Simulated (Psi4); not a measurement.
**C3H9Sb (trimethylantimony): M06-L/def2-SVP (core potential)**

Aim: the vertical ionisation energy of C3H9Sb (trimethylantimony) at M06-L/def2-SVP (core potential), from 2 runs. 

Program for the calculation: Psi4 1.11.

1 further run of the same task is left out (set aside as unsound or not needed). Runs told in other sessions of the task aren't counted.

## Step 1: Starting point

C3H9Sb has 13 atoms, charge 0, and is taken as a singlet. As SMILES, `C[Sb](C)C`. The shape is that of a PBE0-D4/def2-TZVP optimisation.

Bond lengths: C1–Sb2 2.157 Å, Sb2–C3 2.157 Å, Sb2–C4 2.157 Å, C1–H5 1.091 Å, C1–H6 1.091 Å, C1–H7 1.091 Å, C3–H8 1.091 Å, C3–H9 1.091 Å, C3–H10 1.091 Å, C4–H11 1.091 Å, C4–H12 1.091 Å, C4–H13 1.091 Å. Some angles: C1–Sb2–C3 94.6°, C1–Sb2–C4 94.6°, C3–Sb2–C4 94.6°, Sb2–C1–H5 109.7°, Sb2–C1–H6 110.0°, Sb2–C1–H7 109.7°, Sb2–C3–H8 110.0°, Sb2–C3–H9 109.7°, Sb2–C3–H10 109.7°, Sb2–C4–H11 109.7°.

## Step 2: Energy and gradient at M06-L/def2-SVP (core potential)

File input.inp:

```
memory 2200 MB

molecule {
  0 1
  C     -0.627060     1.613630    -0.596750
  Sb     0.652600    -0.078480    -0.986730
  C      1.547960    -0.074710     0.975700
  C     -0.846730    -1.547890    -0.491030
  H     -0.031480     2.527050    -0.572700
  H     -1.133390     1.486100     0.361170
  H     -1.370260     1.702910    -1.390050
  H      0.772940     0.002250     1.739680
  H      2.112440    -0.996110     1.124100
  H      2.230910     0.770880     1.066340
  H     -0.382820    -2.531060    -0.402650
  H     -1.598280    -1.586820    -1.280530
  H     -1.326820    -1.287750     0.453470
  symmetry c1
}

set globals {
  basis                def2-SVP
  puream               true
  e_convergence        1e-09
  d_convergence        1e-08
  scf_type             pk
  dft_radial_points    99
  dft_spherical_points 590
}

e_tot, wfn = gradient('m06-l', return_wfn=True)
oeprop(wfn, 'LOWDIN_CHARGES', 'MULLIKEN_CHARGES', 'QUADRUPOLE')
```

Command:

```bash
$ psi4 -n 1 input.inp input.out
```

input.out, cut to the lines that bear on the results:

```text
[...]
    !!!  WARNING: ECP capability is in beta. Please check occupations closely.  !!!
[...]
  Running in c1 symmetry.
[...]
  Nuclear repulsion =  208.560504581022741
[...]
  Multiplicity = 1
[...]
  Nalpha       = 25
  Nbeta        = 25
[...]
    Number of basis functions: 113
[...]
   @RKS iter   1:  -359.30101457134168   -1.43048e+00   1.01068e-02 ADIIS/DIIS
[...]
   @RKS iter  11:  -360.03083610204840   -2.09752e-11   8.42294e-09 DIIS
[...]
  @RKS Final Energy:  -360.03083610204840
   => Energetics <=
    Nuclear Repulsion Energy =            208.5605045810227409
    One-Electron Energy =                -994.2327061874575520
    Two-Electron Energy =                 464.8438517591945356
    DFT Exchange-Correlation Energy =     -39.2024862548081643
    Empirical Dispersion Energy =           0.0000000000000000
    VV10 Nonlocal Energy =                  0.0000000000000000
    Total Energy =                       -360.0308361020483972
[...]
  -Total Gradient:
     Atom            X                  Y                   Z
    ------   -----------------  -----------------  -----------------
       1       -0.000440005168     0.001278014925    -0.000600136069
       2       -0.008291621819     0.000988385578     0.012553778566
       3        0.001327027828    -0.000063059350     0.000679387875
       4       -0.000617562300    -0.001276225165    -0.000503282095
       5       -0.001647500322    -0.004851560426    -0.000305395849
       6        0.003033804972    -0.000534737182    -0.004441958843
       7        0.003856747477    -0.001490487873     0.003022676985
       8        0.002826092979    -0.000344270406    -0.004614561120
       9       -0.002927194457     0.003774582385    -0.001850895925
      10       -0.003408964326    -0.003459494063    -0.001618757001
      11       -0.000944740762     0.004990068648    -0.000653691132
      12        0.004019610648     0.001139100766     0.002949922710
[...]
 Multipole Moments:
 ------------------------------------------------------------------------------------
     Multipole            Electronic (a.u.)      Nuclear  (a.u.)        Total (a.u.)
 ------------------------------------------------------------------------------------
 L = 1.  Multiply by 2.5417464519 to convert [e a0] to [Debye]
 Dipole X            :         17.0873928          -17.1751819           -0.0877890
 Dipole Y            :         -2.0549437            2.0652837            0.0103399
 Dipole Z            :        -25.8365236           25.9690968            0.1325732
 Magnitude           :                                                    0.1593408
 L = 2.  Multiply by 1.3450342976 to convert [e a0^2] to [Debye ang]
 Quadrupole XX       :       -198.8186642          163.5857231          -35.2329410
 Quadrupole XY       :         -3.4267818            3.4917378            0.0649560
[...]
  Mulliken Charges: (a.u.)
   Center  Symbol    Alpha    Beta     Spin     Total
       1     C     3.20570  3.20570  0.00000 -0.41139
       2    SB    11.24317 11.24317  0.00000  0.51366
       3     C     3.20576  3.20576  0.00000 -0.41153
       4     C     3.20583  3.20583  0.00000 -0.41167
       5     H     0.45892  0.45892  0.00000  0.08215
       6     H     0.46204  0.46204  0.00000  0.07592
       7     H     0.45893  0.45893  0.00000  0.08214
       8     H     0.46202  0.46202  0.00000  0.07595
       9     H     0.45890  0.45890  0.00000  0.08221
      10     H     0.45893  0.45893  0.00000  0.08214
      11     H     0.45888  0.45888  0.00000  0.08225
[...]
```

Wall time 1.8 min (1 thread of Intel Xeon Platinum 8375C at 2.90GHz (Ice Lake), shared host); peak memory 0.9 GiB.

## Step 3: The doublet cation: the energy at UM06-L/def2-SVP (core potential)

File run.py:

```python
import psi4

psi4.set_memory(2200000000)
psi4.set_num_threads(1)
psi4.set_output_file('c3h9sb.out', False)

molecule = psi4.geometry("""
1 2
C     -0.627060     1.613630    -0.596750
Sb     0.652600    -0.078480    -0.986730
C      1.547960    -0.074710     0.975700
C     -0.846730    -1.547890    -0.491030
H     -0.031480     2.527050    -0.572700
H     -1.133390     1.486100     0.361170
H     -1.370260     1.702910    -1.390050
H      0.772940     0.002250     1.739680
H      2.112440    -0.996110     1.124100
H      2.230910     0.770880     1.066340
H     -0.382820    -2.531060    -0.402650
H     -1.598280    -1.586820    -1.280530
H     -1.326820    -1.287750     0.453470
symmetry c1
no_reorient
no_com
""")

psi4.set_options({
    'basis': 'def2-SVP',
    'reference': 'uks',
    'puream': True,
    'e_convergence': 1e-09,
    'd_convergence': 1e-08,
    'scf_type': 'pk',
    'dft_radial_points': 99,
    'dft_spherical_points': 590,
    'maxiter': 100,
})

result = psi4.energy('m06-l')
print('E =', round(result, 9))
for k, v in sorted(psi4.core.scalar_variables().items()):
    print(f'{k:45s} {v:18.10f}')
```

Command:

```bash
$ python run.py
```

c3h9sb.out, cut to the lines that bear on the results:

```text
[...]
    !!!  WARNING: ECP capability is in beta. Please check occupations closely.  !!!
[...]
  Running in c1 symmetry.
[...]
  Nuclear repulsion =  208.560504581022741
[...]
  Multiplicity = 2
[...]
  Nalpha       = 25
  Nbeta        = 24
[...]
    Number of basis functions: 113
[...]
   @UKS iter   1:  -359.09475647026238   -1.29278e+00   9.37988e-03 DIIS/ADIIS
[...]
   @UKS iter  14:  -359.72688645884347   -7.73070e-12   8.21082e-09 DIIS
[...]
   @S^2 Observed:                7.512281039E-01
[...]
    Orbital Energies [Eh]
    ---------------------
    Alpha Occupied:
       1A    -10.250799     2A    -10.250765     3A    -10.250733
       4A     -5.865989     5A     -4.108889     6A     -4.104452
       7A     -4.104451     8A     -1.487364     9A     -1.486906
      10A     -1.486904    11A     -1.482222    12A     -1.482222
      13A     -0.878681    14A     -0.830169    15A     -0.830149
      16A     -0.685814    17A     -0.576518    18A     -0.562350
      19A     -0.562334    20A     -0.553710    21A     -0.553689
      22A     -0.540934    23A     -0.476208    24A     -0.476196
      25A     -0.445012
    Alpha Virtual:
[...]
  @UKS Final Energy:  -359.72688645884347
   => Energetics <=
    Nuclear Repulsion Energy =            208.5605045810227409
    One-Electron Energy =                -983.1414762956114828
    Two-Electron Energy =                 453.7650918497771499
    DFT Exchange-Correlation Energy =     -38.9110065940319245
    Empirical Dispersion Energy =           0.0000000000000000
    VV10 Nonlocal Energy =                  0.0000000000000000
    Total Energy =                       -359.7268864588434667
  UHF NO Occupations:
  HONO-2 :   23  A 1.9999317
  HONO-1 :   24  A 1.9997254
[...]
 Multipole Moments:
 ------------------------------------------------------------------------------------
     Multipole            Electronic (a.u.)      Nuclear  (a.u.)        Total (a.u.)
 ------------------------------------------------------------------------------------
 L = 1.  Multiply by 2.5417464519 to convert [e a0] to [Debye]
 Dipole X            :        -27.0899644           27.8319998            0.7420354
 Dipole Y            :          3.2579806           -3.3474798           -0.0894991
 Dipole Z            :         40.9592094          -42.0812528           -1.1220434
 Magnitude           :                                                    1.3481869
[...]
```

On the terminal:

```text
E = -359.726886459
CURRENT ENERGY                                   -359.7268864588
CURRENT REFERENCE ENERGY                         -359.7268864588
DD SOLVATION ENERGY                                 0.0000000000
DFT FUNCTIONAL TOTAL ENERGY                      -359.7268864588
DFT TOTAL ENERGY                                 -359.7268864588
DFT VV10 ENERGY                                     0.0000000000
DFT XC ENERGY                                     -38.9110065940
GRID ELECTRONS ALPHA                               24.9999978520
GRID ELECTRONS BETA                                23.9999980261
GRID ELECTRONS TOTAL                               48.9999958780
NUCLEAR REPULSION ENERGY                          208.5605045810
ONE-ELECTRON ENERGY                              -983.1414762956
PCM POLARIZATION ENERGY                             0.0000000000
PE ENERGY                                           0.0000000000
SCF ITERATION ENERGY                             -359.7268864588
SCF ITERATIONS                                     14.0000000000
SCF TOTAL ENERGY                                 -359.7268864588
TWO-ELECTRON ENERGY                               453.7650918498
XC GRID RADIAL POINTS                              99.0000000000
XC GRID SPHERICAL POINTS                          590.0000000000
XC GRID TOTAL POINTS                           712140.0000000000
```

It took 3 min on 1 thread of Intel Xeon Platinum 8375C at 2.90GHz (Ice Lake), shared host; peak memory 0.9 GiB.

## Step 4: What came out

Level: M06-L/def2-SVP (core potential).

| quantity | value |
| --- | --- |
| singlet C3H9Sb: total energy | -360.03084 Eh |
| singlet C3H9Sb: dipole moment | 0.41 D |
| singlet C3H9Sb: HOMO energy | -5.38 eV |
| singlet C3H9Sb: LUMO energy | 0.25 eV |
| singlet C3H9Sb: HOMO–LUMO gap | 5.63 eV |
| singlet C3H9Sb: largest force on an atom | 0.775 eV/Å |
| doublet cation: total energy | -359.72689 Eh |
| doublet cation: HOMO energy (highest over α and β) | -12.11 eV |
| doublet cation: LUMO energy (lowest over α and β) | -11.18 eV |
| doublet cation: ⟨S²⟩ | 0.751 |
| vertical ionisation energy (to the doublet cation) | 8.271 eV |

In words: The vertical ionisation energy comes to 8.27 eV (191 kcal/mol). The largest force (singlet C3H9Sb) is 0.78 eV/Å: the shape isn't a stationary point for this species at this level. The negative HOMO energy of the first species, 5.38 eV, lies 2.89 eV below that difference. With no_com the log's rotational constants are taken about the origin, not the centre of mass, so they aren't the molecule's.
